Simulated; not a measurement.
A first try at a rigid scan of one bond angle of BH5N2O, SMILES NB(N)O, using the program through its Python package.

Script `bend.py`:
```python
"""Energy of BH5N2O against one bond angle."""

import dft as az
from ase import Atoms

SETTINGS = {
    "basis": "def2-SVP",
    "xc": "b3lyp",
    "vdw": "d4",
    "force_tol": 0.02,
}


def main() -> None:
    atoms = Atoms(["N", "B", "N", "O", "H", "H", "H", "H", "H"], positions=[
        (-0.6272, 0.9476, -0.9512),
        (-0.2702, -0.0865, 0.0299),
        (1.1206, -0.6301, 0.0056),
        (-1.1677, -0.586, 0.9861),
        (-0.4891, 0.6071, -1.9367),
        (-0.0308, 1.8178, -0.8233),
        (1.5753, -0.4768, 0.9782),
        (1.1208, -1.6469, -0.1297),
        (-1.1432, 0.0074, 1.824),
    ])

    # relax first, so that the scan starts from a minimum
    first = (
        az.Crystal.molecule_from_ase(atoms).calculation()
        .basis(gaussian=SETTINGS["basis"])
        .functional(SETTINGS["xc"], dispersion=SETTINGS["vdw"])
        .spin("collinear", total=4)
        .relax(force_tolerance=SETTINGS["force_tol"], max_steps=30)
    )
    atoms.positions = first.run(threads=1, backend="cpu").report["positions_ang"]

    rows = []
    for angle in [90, 100, 110, 120, 135, 150, 165, 179]:
        bent = atoms.copy()
        bent.set_angle(1, 3, 8, angle, indices=[8])
        calculation = (
            az.Crystal.molecule_from_ase(bent).calculation()
            .basis(gaussian=SETTINGS["basis"])
            .functional(SETTINGS["xc"], dispersion=SETTINGS["vdw"])
            .spin("collinear", total=4)
        )
        rows.append((angle, calculation.run(threads=1, backend="cpu").report["free_energy_ev"]))
    floor = min(e for _, e in rows)
    for angle, e in rows:
        print(f"angle B1-O3-H8 = {angle:3d} deg   {1000 * (e - floor):9.1f} meV")


if __name__ == "__main__":
    main()
```

Output of `python bend.py`:
```text
angle B1-O3-H8 =  90 deg       171.2 meV
angle B1-O3-H8 = 100 deg        38.9 meV
angle B1-O3-H8 = 110 deg         0.0 meV
angle B1-O3-H8 = 120 deg        43.2 meV
angle B1-O3-H8 = 135 deg       221.4 meV
angle B1-O3-H8 = 150 deg       463.0 meV
angle B1-O3-H8 = 165 deg       674.9 meV
angle B1-O3-H8 = 179 deg       770.8 meV
```

The script ran to its end, but the result can't be trusted. Why?

The fault: the spin state is higher than the ground state's. Mended:

```diff
--- before
+++ after
@@ -31,4 +31,3 @@
         .functional(SETTINGS["xc"], dispersion=SETTINGS["vdw"])
-        .spin("collinear", total=4)
-        .relax(force_tolerance=SETTINGS["force_tol"], max_steps=30)
+        .relax(force_tolerance=SETTINGS["force_tol"], max_steps=80)
     )
@@ -44,3 +43,2 @@
             .functional(SETTINGS["xc"], dispersion=SETTINGS["vdw"])
-            .spin("collinear", total=4)
         )
```

With that change:

Running `python bend.py` prints:
```text
angle B1-O3-H8 =  90 deg       327.5 meV
angle B1-O3-H8 = 100 deg        94.6 meV
angle B1-O3-H8 = 110 deg         0.0 meV
angle B1-O3-H8 = 120 deg        13.8 meV
angle B1-O3-H8 = 135 deg       168.6 meV
angle B1-O3-H8 = 150 deg       389.0 meV
angle B1-O3-H8 = 165 deg       577.6 meV
angle B1-O3-H8 = 179 deg       660.2 meV
```

Reading the output:
- The scan is rigid, and the energies are electronic, in a modest basis. The zero is the lowest point of the grid, which needn't be the minimum.
- b3lyp holds the VWN-RPA fit, as in Gaussian; the form of ORCA and Turbomole is b3lyp5.
- It ran for 47 s on 1 thread of Arm Neoverse V2, with other jobs on the host, peak memory 0.23 GiB.
